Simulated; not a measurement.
# AlGaSbN: lattice vibrations and screening, part 2 of 4

Aim: for AlGaSbN, relax the cell, relax to small forces and stress and get the zone-centre modes.

DFT PBE, scalar-relativistic, plane waves, PAW. The steps go on from the part before. This is a trial structure built by rule; it need not be a known or stable form of this composition.

### Step 4. Relaxing cell and atoms

The input, input.yaml:

```yaml
crystal:
  lattice:
    - [3.4500654392, 0.0, 0.0]
    - [0.0, 3.8430044752, 0.0]
    - [0.0, 0.0, 5.7076358417]
  atoms:
    - { symbol: Al, position: [0.5, 0.5, 0.409052064] }
    - { symbol: Ga, position: [0.0, 0.0, 0.0969207873] }
    - { symbol: Sb, position: [0.5, 0.0, 0.7382891026] }
    - { symbol: "N", position: [0.0, 0.5, 0.2557380461] }
basis:
  ecutwfc: 420
kpoints:
  mp_grid: { grid: [12, 12, 8] }
hamiltonian:
  xc: pbe
scf:
  occupations: { method: gaussian, width: 0.1 }
output:
  forces: true
  stress: true
  eigenvalues: true
relax:
  adjacent_minimum: "off"
  f_tol: 0.005
  max_steps: 80
  cell: { stress_tol: 0.05 }
```

Run with:

```bash
> dft run input.yaml --threads 2 --pin off --max-ram 7168MiB --backend cpu --events-out ev --progress --plain --runs-dir out
```

The program printed:

```text
Warning: RAYON_NUM_THREADS=2 ignored (pool sized by the plan → 2); use --threads N
Engine: dft, x86_64-unknown-linux-gnu
Pseudopotentials: kind: paw
Pseudopotential: Al, paw, valence charge 3, recommended cutoff 420 eV (normal), Al.paw
Pseudopotential: Ga, paw, valence charge 13, recommended cutoff 420 eV (normal), Ga.paw
Pseudopotential: Sb, paw, valence charge 15, recommended cutoff 420 eV (normal), Sb.paw
Pseudopotential: N, paw, valence charge 5, recommended cutoff 420 eV (normal), N.paw
Functional definition: PBE
  parameter kappa = 0.804
  parameter beta = 0.06672455060314922
  exchange = pbe_x(kappa = kappa, mu = beta*pi^2/3)
  correlation = pbe_c(beta = beta)
Crystal: 4 atoms, lattice volume = 75.675 Å³
Basis set: ecut = 420 eV, 1473 PW (Γ), exchange–correlation on 48×54×80 points (8 copies of the dense FFT grid, shifted against one another)
Bands: 22, of which v1, the nominal top of the filled ones, is band 18 counted from 1 (17 counted from 0)
Symmetry: 4 space group operations
Space group: Pmm2 (ITA 25), of the structure as read, at distance tolerance 4.2e-5 Å
k-points: 245 of 1152 (time reversal used)
Non-local potential: Al, projectors of the file, l = 0: 2, l = 1: 2, l = 2: 1
Non-local potential: Ga, projectors of the file, l = 0: 2, l = 1: 2, l = 2: 3, l = 3: 1
Non-local potential: Sb, projectors of the file, l = 0: 2, l = 1: 2, l = 2: 2, l = 3: 2
Non-local potential: N, projectors of the file, l = 0: 2, l = 1: 2, l = 2: 1
PAW form: soft (Blöchl's): semilocal exchange-correlation on the pseudo side does not see the compensation charge
PAW one-centre angular grid: Al, 110 points (default); XC on 64 Gauss nodes
PAW one-centre angular grid: Ga, 590 points (default); XC on 64 Gauss nodes
PAW one-centre angular grid: Sb, 590 points (default); XC on 64 Gauss nodes
PAW one-centre angular grid: N, 110 points (default); XC on 64 Gauss nodes
Initial density: superposition of atomic densities (neutral atoms: chi_scale 0, normalization atom), corrected by the library's trained network
Initial wavefunctions: pseudopotential atomic-orbital guess
Functional: x = pbe(κ = 0.804, μ = 0.2195149727645171), c = pbe(β = 0.06672455060314922)
SCF iter   1: F=—  HF=-11189.367623 eV  |F-HF|=—  |Δ(HF+E_count)|=         —  Δρ=3.21e-3  dr2=1.18e-2  ethr=1.77e-3  ⟨swp⟩=6.0  Hψ=27584  notcnv=0
preconditioner: auto → Kerker (q_TF=auto, 2.411 Å⁻¹)  [metal: Δε(μ)=0.007 eV  Ē_g=12.431 eV  σ=0.100 eV  W_gap=0.04  n_scr=16 (ndim 8)  ℏωp=21.8 eV  f_vac=0.004  D(μ)=1.13/eV (n_scr^D=4)]
SCF iter   2: F=—  HF=-11189.365430 eV  |F-HF|=—  |Δ(HF+E_count)|=   2.19e-3  Δρ=1.87e-3  dr2=4.93e-3  ethr=3.28e-5  ⟨swp⟩=2.0  Hψ=11253  notcnv=0
SCF iter   3: F=—  HF=-11189.364502 eV  |F-HF|=—  |Δ(HF+E_count)|=   9.28e-4  Δρ=8.50e-4  dr2=7.34e-4  ethr=1.37e-5  ⟨swp⟩=2.1  Hψ=7277  notcnv=0
SCF iter   4: F=—  HF=-11189.364280 eV  |F-HF|=—  |Δ(HF+E_count)|=   2.23e-4  Δρ=2.76e-4  dr2=6.01e-5  ethr=2.04e-6  ⟨swp⟩=2.1  Hψ=8537  notcnv=0
SCF iter   5: F=—  HF=-11189.364227 eV  |F-HF|=—  |Δ(HF+E_count)|=   5.27e-5  Δρ=1.24e-4  dr2=1.43e-5  ethr=1.67e-7  ⟨swp⟩=2.0  Hψ=9739  notcnv=0
SCF iter   6: F=—  HF=-11189.364226 eV  |F-HF|=—  |Δ(HF+E_count)|=   1.20e-6  Δρ=6.27e-5  dr2=2.59e-6  ethr=3.98e-8  ⟨swp⟩=2.0  Hψ=8470  notcnv=0
SCF iter   7: F=—  HF=-11189.364226 eV  |F-HF|=—  |Δ(HF+E_count)|=   9.27e-8  Δρ=3.21e-5  dr2=9.07e-7  ethr=7.20e-9  ⟨swp⟩=2.0  Hψ=9768  notcnv=0
SCF iter   8: F=-11189.364226 eV  HF=-11189.364226 eV  |F-HF|=2.27e-8  |Δ(HF+E_count)|=   1.41e-8  Δρ=6.63e-6  dr2=4.50e-8  ethr=2.78e-10  ⟨swp⟩=4.2  Hψ=24425  notcnv=0
SCF 1 converged in 8 iterations: F = -11189.364226 eV  dr2 = 4.50e-8
relax step   1: F+E_penalty+E_count = -11189.36422564 eV  Δ(F+E_penalty+E_count) = +0.000e0 eV  max|allowed force component| = 4.581e-1 eV/Å  Δτ_max = 0.0000 Å  P = -0.183 GPa  Ω = 75.675 Å³  (8 SCF iters, dr2 threshold 1.00e-7 eV, accepted)
Crystal: 4 atoms, lattice volume = 75.869 Å³
Basis set: ecut = 420 eV, 1485 PW (Γ), exchange–correlation on 48×54×80 points (8 copies of the dense FFT grid, shifted against one another)
Initial density: handed on by an earlier stage of this run
Initial wavefunctions: those handed on with the density
iter 1 solved again at ethr=1.33e-4 eV; its pass at ethr=3.10e-3 eV (dr2=4.80e-2 eV) is discarded
SCF iter   1: F=—  HF=-11189.436413 eV  |F-HF|=—  |Δ(HF+E_count)|=         —  Δρ=6.39e-3  dr2=4.83e-2  ethr=1.33e-4  ⟨swp⟩=1.0  Hψ=31207  notcnv=0
preconditioner: auto → Kerker (q_TF=auto, 2.410 Å⁻¹)  [metal: Δε(μ)=0.003 eV  Ē_g=12.434 eV  σ=0.100 eV  W_gap=0.02  n_scr=16 (ndim 8)  ℏωp=21.7 eV  f_vac=0.009  D(μ)=1.80/eV (n_scr^D=10)]
SCF iter   2: F=—  HF=-11189.428956 eV  |F-HF|=—  |Δ(HF+E_count)|=   7.46e-3  Δρ=3.31e-3  dr2=1.57e-2  ethr=1.33e-4  ⟨swp⟩=1.1  Hψ=5409  notcnv=0
SCF iter   3: F=—  HF=-11189.426370 eV  |F-HF|=—  |Δ(HF+E_count)|=   2.59e-3  Δρ=1.05e-3  dr2=1.58e-3  ethr=4.36e-5  ⟨swp⟩=2.0  Hψ=8511  notcnv=0
SCF iter   4: F=—  HF=-11189.426040 eV  |F-HF|=—  |Δ(HF+E_count)|=   3.30e-4  Δρ=4.87e-4  dr2=2.77e-4  ethr=4.40e-6  ⟨swp⟩=2.0  Hψ=8438  notcnv=0
SCF iter   5: F=—  HF=-11189.425976 eV  |F-HF|=—  |Δ(HF+E_count)|=   6.37e-5  Δρ=1.61e-4  dr2=3.68e-5  ethr=7.70e-7  ⟨swp⟩=2.0  Hψ=8284  notcnv=0
SCF iter   6: F=—  HF=-11189.425974 eV  |F-HF|=—  |Δ(HF+E_count)|=   2.42e-6  Δρ=9.19e-5  dr2=1.17e-5  ethr=1.02e-7  ⟨swp⟩=2.0  Hψ=8473  notcnv=0
SCF iter   7: F=—  HF=-11189.425974 eV  |F-HF|=—  |Δ(HF+E_count)|=   6.16e-7  Δρ=4.75e-5  dr2=2.58e-6  ethr=3.24e-8  ⟨swp⟩=2.0  Hψ=8574  notcnv=0
SCF iter   8: F=-11189.425975 eV  HF=-11189.425975 eV  |F-HF|=1.43e-7  |Δ(HF+E_count)|=   6.22e-7  Δρ=1.40e-5  dr2=3.55e-7  ethr=1.11e-9  ⟨swp⟩=4.3  Hψ=25604  notcnv=0
SCF 2 converged in 8 iterations: F = -11189.425975 eV  dr2 = 3.55e-7
relax step   2: F+E_penalty+E_count = -11189.42597501 eV  Δ(F+E_penalty+E_count) = -6.175e-2 eV  max|allowed force component| = 1.326e-1 eV/Å  Δτ_max = 0.0682 Å  P = -0.241 GPa  Ω = 75.869 Å³  energy of the carried Pulay correction = -1.930e-4 eV  (8 SCF iters, dr2 threshold 4.00e-7 eV, accepted)
Crystal: 4 atoms, lattice volume = 75.313 Å³
Basis set: ecut = 420 eV, 1469 PW (Γ), exchange–correlation on 48×54×80 points (8 copies of the dense FFT grid, shifted against one another)
iter 1 solved again at ethr=3.20e-4 eV; its pass at ethr=3.10e-3 eV (dr2=1.15e-1 eV) is discarded
SCF iter   1: F=—  HF=-11189.501765 eV  |F-HF|=—  |Δ(HF+E_count)|=         —  Δρ=7.66e-3  dr2=1.15e-1  ethr=3.20e-4  ⟨swp⟩=2.0  Hψ=33766  notcnv=0
preconditioner: auto → LDOS  [metal: Δε(μ)=0.007 eV  Ē_g=12.484 eV  σ=0.100 eV  W_gap=0.04  n_scr=16 (ndim 8)  ℏωp=21.8 eV  f_vac=0.013  D(μ)=1.27/eV (n_scr^D=4)  β→1.0]
SCF iter   2: F=—  HF=-11189.485091 eV  |F-HF|=—  |Δ(HF+E_count)|=   1.67e-2  Δρ=4.73e-3  dr2=3.71e-2  ethr=3.20e-4  ⟨swp⟩=3.1  Hψ=10375  notcnv=0
SCF iter   3: F=—  HF=-11189.477184 eV  |F-HF|=—  |Δ(HF+E_count)|=   7.91e-3  Δρ=1.12e-3  dr2=2.37e-3  ethr=1.03e-4  ⟨swp⟩=2.4  Hψ=11797  notcnv=0  defer=20
SCF iter   4: F=—  HF=-11189.476647 eV  |F-HF|=—  |Δ(HF+E_count)|=   5.37e-4  Δρ=2.68e-4  dr2=1.03e-4  ethr=6.59e-6  ⟨swp⟩=2.0  Hψ=9794  notcnv=0  defer=20
SCF iter   5: F=—  HF=-11189.476683 eV  |F-HF|=—  |Δ(HF+E_count)|=   3.56e-5  Δρ=7.22e-5  dr2=5.49e-6  ethr=2.87e-7  ⟨swp⟩=2.0  Hψ=9655  notcnv=0  defer=20
SCF iter   6: F=-11189.476682 eV  HF=-11189.476682 eV  |F-HF|=4.40e-7  |Δ(HF+E_count)|=   6.87e-7  Δρ=2.74e-5  dr2=3.81e-7  ethr=1.11e-9  ⟨swp⟩=7.0  Hψ=35456  notcnv=0
SCF 3 converged in 6 iterations: F = -11189.476682 eV  dr2 = 3.81e-7
relax step   3: F+E_penalty+E_count = -11189.47668191 eV  Δ(F+E_penalty+E_count) = -5.071e-2 eV  max|allowed force component| = 4.165e-1 eV/Å  Δτ_max = 0.0511 Å  P = +0.388 GPa  Ω = 75.313 Å³  energy of the carried Pulay correction = +3.630e-4 eV  (6 SCF iters, dr2 threshold 4.00e-7 eV, accepted)
[... from here on, the SCF cycles and remarks between the steps are left out ...]
relax step   4: F+E_penalty+E_count = -11189.45162047 eV  Δ(F+E_penalty+E_count) = +2.506e-2 eV  max|allowed force component| = 2.590e-1 eV/Å  Δτ_max = 0.1081 Å  P = +0.910 GPa  Ω = 74.953 Å³  energy of the carried Pulay correction = +7.261e-4 eV  (6 SCF iters, dr2 threshold 4.00e-7 eV, rejected (line search))
relax step   5: F+E_penalty+E_count = -11189.51327002 eV  Δ(F+E_penalty+E_count) = -3.659e-2 eV  max|allowed force component| = 2.628e-1 eV/Å  Δτ_max = 0.0694 Å  P = +0.285 GPa  Ω = 76.227 Å³  energy of the carried Pulay correction = -5.499e-4 eV  (10 SCF iters, accepted)
relax step   6: F+E_penalty+E_count = -11189.52253785 eV  Δ(F+E_penalty+E_count) = -9.268e-3 eV  max|allowed force component| = 5.571e-2 eV/Å  Δτ_max = 0.0301 Å  P = -0.102 GPa  Ω = 76.245 Å³  energy of the carried Pulay correction = -5.673e-4 eV  (5 SCF iters, dr2 threshold 4.00e-7 eV, accepted)
relax step   7: F+E_penalty+E_count = -11189.52373012 eV  Δ(F+E_penalty+E_count) = -1.192e-3 eV  max|allowed force component| = 1.644e-2 eV/Å  Δτ_max = 0.0130 Å  P = +0.001 GPa  Ω = 76.131 Å³  energy of the carried Pulay correction = -4.540e-4 eV  (5 SCF iters, dr2 threshold 4.00e-7 eV, accepted)
relax step   8: F+E_penalty+E_count = -11189.52390527 eV  Δ(F+E_penalty+E_count) = -1.751e-4 eV  max|allowed force component| = 1.235e-2 eV/Å  Δτ_max = 0.0016 Å  P = +0.010 GPa  Ω = 76.140 Å³  energy of the carried Pulay correction = -4.636e-4 eV  (4 SCF iters, dr2 threshold 7.20e-8 eV, accepted)
relax step   9: F+E_penalty+E_count = -11189.52395174 eV  Δ(F+E_penalty+E_count) = -4.647e-5 eV  max|allowed force component| = 8.948e-3 eV/Å  Δτ_max = 0.0012 Å  P = +0.008 GPa  Ω = 76.122 Å³  energy of the carried Pulay correction = -4.456e-4 eV  (5 SCF iters, dr2 threshold 1.33e-8 eV, accepted)
relax step  10: F+E_penalty+E_count = -11189.52393261 eV  Δ(F+E_penalty+E_count) = +1.912e-5 eV  max|allowed force component| = 2.470e-4 eV/Å  Δτ_max = 0.0008 Å  P = -0.005 GPa  Ω = 76.149 Å³  energy of the carried Pulay correction = -4.720e-4 eV  (4 SCF iters, dr2 threshold 5.00e-9 eV, accepted)
relax step  11: F+E_penalty+E_count = -11189.52796478 eV  Δ(F+E_penalty+E_count) = -4.032e-3 eV  max|allowed force component| = 1.828e-3 eV/Å  Δτ_max = 0.0000 Å  P = +0.057 GPa  Ω = 76.149 Å³  stress off target by 1.66e-1 GPa  SCF on the basis re-selected at this cell (its energy is not comparable with the rows above)  (7 SCF iters)
relax step  12: F+E_penalty+E_count = -11189.52797972 eV  Δ(F+E_penalty+E_count) = -1.494e-5 eV  max|allowed force component| = 2.189e-3 eV/Å  Δτ_max = 0.0010 Å  P = +0.003 GPa  Ω = 76.212 Å³  energy of the carried Pulay correction = -4.974e-5 eV  (4 SCF iters, dr2 threshold 6.90e-8 eV, accepted)
iter 1 solved again at ethr=2.40e-7 eV; its pass at ethr=3.10e-3 eV (dr2=8.65e-5 eV) is discarded
SCF iter   1: F=—  HF=-11189.527990 eV  |F-HF|=—  |Δ(HF+E_count)|=         —  Δρ=4.38e-5  dr2=5.95e-8  ethr=2.40e-7  ⟨swp⟩=2.9  Hψ=40181  notcnv=0
eigensolver tolerance schedule: the retry pair's looser diagonalisation over-reported the residual by 1452.83 of it (diagonalisation noise at 0.13 of the residual, at the tolerance the schedule requests for it); recorded, not acted on — ethr = c·dr2/N_el stays at c = 1.0e-1
SCF iter   2: F=—  HF=-11189.528038 eV  |F-HF|=—  |Δ(HF+E_count)|=   4.78e-5  Δρ=4.84e-6  dr2=2.79e-8  ethr=1.65e-10  ⟨swp⟩=3.0  Hψ=10860  notcnv=0
SCF iter   3: F=—  HF=-11189.528038 eV  |F-HF|=—  |Δ(HF+E_count)|=   5.99e-8  Δρ=2.73e-6  dr2=2.95e-9  ethr=7.75e-11  ⟨swp⟩=2.0  Hψ=9079  notcnv=0
SCF iter   4: F=—  HF=-11189.528038 eV  |F-HF|=—  |Δ(HF+E_count)|=   4.77e-8  Δρ=6.95e-7  dr2=1.78e-10  ethr=8.18e-12  ⟨swp⟩=2.0  Hψ=8917  notcnv=0
SCF iter   5: F=-11189.528038 eV  HF=-11189.528038 eV  |F-HF|=1.02e-10  |Δ(HF+E_count)|=   1.72e-9  Δρ=1.54e-7  dr2=1.45e-11  ethr=1.00e-12  ⟨swp⟩=5.1  Hψ=20169  notcnv=0
SCF 13 converged in 5 iterations: F = -11189.528038 eV  dr2 = 1.45e-11
relax step  13: F+E_penalty+E_count = -11189.52803814 eV  Δ(F+E_penalty+E_count) = -5.842e-5 eV  max|allowed force component| = 2.205e-3 eV/Å  Δτ_max = 0.0000 Å  P = +0.002 GPa  Ω = 76.212 Å³  stress off target by 5.82e-3 GPa  SCF on the basis re-selected at this cell (its energy is not comparable with the rows above)  (5 SCF iters)
basis re-selected at this cell: Δ(F+E_penalty+E_count) = -5.842e-5 eV, ΔP = -0.000 GPa vs the last step (what re-selecting the basis moved, of the pressure what is left beyond the Pulay correction that the steps carried, after the strain that the cell walked since its last selection, with what the two solves' SCF thresholds leave and, on support functions, any second-order correction that the steps lacked; it is no measure of the basis error at this ecutwfc). This SCF's stress stands 5.82e-3 GPa from its target on what of the cell is left free (relax.cell.stress_tol is 5.00e-2 GPa) and its largest allowed force component is 2.21e-3 eV/Å (relax.f_tol is 5.00e-3 eV/Å): within both
SCF converged after 5 iterations
Free energy (F): -11189.528038 eV
Harris-Foulkes:  -11189.528038 eV  (|F-HF|=1.02e-10)
Internal energy: -11189.522171 eV  (E = F + TS)
E sigma→0 (E₀):  -11189.525105 eV
Entropy (-TS):   -0.005867 eV (-1.467 meV/atom)
Fermi energy:    8.577586 eV
--- Per-component energies (eV) ---
  E_band       = -226.471676
  E_kinetic    = 474.898788
  E_local      = -4044.397738  (includes V_loc(G=0)·N_el)
  E_nonlocal   = 843.923089
  E_hartree    = 1844.032169
  E_xc         = -306.781973
  E_vxc        = -258.765112  (∫ρ·V_xc dr)
  E_paw        = -7159.652688  (= ΣΔE_a)
  E_vpaw       = -930.195056  (= ΣTr[D̂ρ^β])
  E_aug_tail   = -0.000042  (compensation charges beyond the density's cutoff)
  E_ewald      = -2841.543779
  E_smearing   = -0.005867  (= −TS)
  E_closure    = 0.000000  (closes the sum)
  Σ components = -11189.528038   (vs F -11189.528038, Δ=0.00e0)
--- Forces (eV/Å), atoms counted from 1 ---
  atom   1  Al     0.00000000    -0.00000000    -0.00220495
  atom   2  Ga     0.00000000    -0.00000000     0.00040348
  atom   3  Sb    -0.00000000     0.00000000     0.00131341
  atom   4  N     -0.00000000     0.00000000     0.00048855
  max |Σ_I F_I| component: 4.80e-7 eV/Å
--- Stress (GPa, compression-positive) ---
        0.004308       0.000000      -0.000000
        0.000000       0.005821       0.000000
       -0.000000       0.000000      -0.003966
  P = ⅓ Tr σ = 0.0021 GPa (0.021 kbar)
--- Band table (eV; the first three rows and the last of 245) ---
  k-point 0: bands = ["-20.3927", "-20.3062", "-20.2283", "-20.2086", "-20.1892", "-7.4040", "-6.6786", "-6.6104", "-6.5800", "-6.5172", "-6.1355", "-2.2132", "1.7804", "3.6430", "5.2383", "5.2546", "6.9189", "7.7124", "10.3581", "11.9857", "12.7137", "13.6933"]
  k-point 1: bands = ["-20.3927", "-20.3062", "-20.2283", "-20.2086", "-20.1891", "-7.4027", "-6.6784", "-6.6105", "-6.5801", "-6.5172", "-6.1267", "-2.2666", "1.8602", "3.6596", "5.1468", "5.2403", "7.0847", "7.6347", "10.4580", "11.9847", "12.8775", "13.4235"]
  k-point 2: bands = ["-20.3927", "-20.3062", "-20.2283", "-20.2086", "-20.1891", "-7.3996", "-6.6781", "-6.6108", "-6.5804", "-6.5172", "-6.1048", "-2.3904", "2.0546", "3.7013", "4.9106", "5.2449", "7.4565", "7.5063", "10.7002", "11.9820", "12.6031", "13.2901"]
  k-point 244: bands = ["-20.3461", "-20.2774", "-20.2676", "-20.2073", "-20.1668", "-6.8477", "-6.6833", "-6.5925", "-6.5868", "-6.5436", "-5.5970", "0.6764", "2.0296", "2.2647", "4.1377", "4.8346", "4.9636", "5.5560", "10.1173", "11.4137", "11.4154", "13.0015"]
--- Relaxed structure (11 steps of the walk, 10 accepted, 2 SCFs on fresh bases) ---
  F+E_penalty+E_count = -11189.52803814 eV   max|allowed force component| = 2.205e-3 eV/Å   (the final SCF, on the basis selected at the relaxed cell)
  cell:  # Å, volume = 76.2118 Å³
    - [3.194272061940593, -1.2557877090842523e-17, 1.0215711426887461e-17]
    - [-1.398813405414996e-17, 4.094992296455513, 3.078828479520141e-33]
    - [1.690042166333153e-17, 4.572680540332011e-33, 5.826358173485859]
  atoms:
    - { symbol: Al, position: [0.49999999999999994, 0.5, 0.41357567290274055] }
    - { symbol: Ga, position: [-2.6860209405941916e-18, 1.7955470131412482e-33, 0.12616906086875732] }
    - { symbol: Sb, position: [0.49999999999999994, -1.1968793537560787e-33, 0.7164885468105635] }
    - { symbol: N, position: [1.0993891341695624e-18, 0.5, 0.2437667194179388] }
```

Run time: 7.4 min. Hardware: 2 threads of Intel Xeon Platinum 8259CL at 2.50GHz (Skylake/Cascade Lake), shared host; peak memory 0.79 GiB.

The steps of the relaxation:

| step | energy from step 1 (eV/cell) | largest force component (eV/Å) | pressure (GPa) | volume (Å³) |
| --- | --- | --- | --- | --- |
| 1 | 0.0000 | 0.4581 | -0.18 | 75.68 |
| 2 | -0.0617 | 0.1326 | -0.24 | 75.87 |
| 3 | -0.1125 | 0.4165 | 0.39 | 75.31 |
| 4 | -0.0874 | 0.2590 | 0.91 | 74.95 |
| 5 | -0.1490 | 0.2628 | 0.28 | 76.23 |
| 6 | -0.1583 | 0.0557 | -0.10 | 76.24 |
| 7 | -0.1595 | 0.0164 | 0.00 | 76.13 |
| 8 | -0.1597 | 0.0124 | 0.01 | 76.14 |
| 9 | -0.1597 | 0.0089 | 0.01 | 76.12 |
| 10 | -0.1597 | 0.0002 | -0.01 | 76.15 |
| 11 | -0.1637 | 0.0018 | 0.06 | 76.15 |
| 12 | -0.1638 | 0.0022 | 0.00 | 76.21 |
| 13 | -0.1638 | 0.0022 | 0.00 | 76.21 |

Step 1 is the start. Steps 11, 13 each repeat the geometry before them on a plane-wave basis chosen anew, so the energy can jump there without any move. Step 4 was tried and not accepted.

|  | before | after | change |
| --- | --- | --- | --- |
| a (Å) | 3.450 | 3.194 | -7.4 % |
| b (Å) | 3.843 | 4.095 | +6.6 % |
| c (Å) | 5.708 | 5.826 | +2.1 % |
| volume (Å³/atom) | 18.92 | 19.05 | +0.7 % |
| shortest distance (Å) | 1.934 | 1.879 | -2.9 % |
| space group (0.01 Å) | Pmm2 | Pmm2 | same |

Forces and stress were held to the start's 4 operations: a distortion of lower symmetry was not tested.

The cell was built by a swap of N by Sb on half of its sites in AlGaN2; it need not be the stable form of this composition.

[end of part 2 of 4]
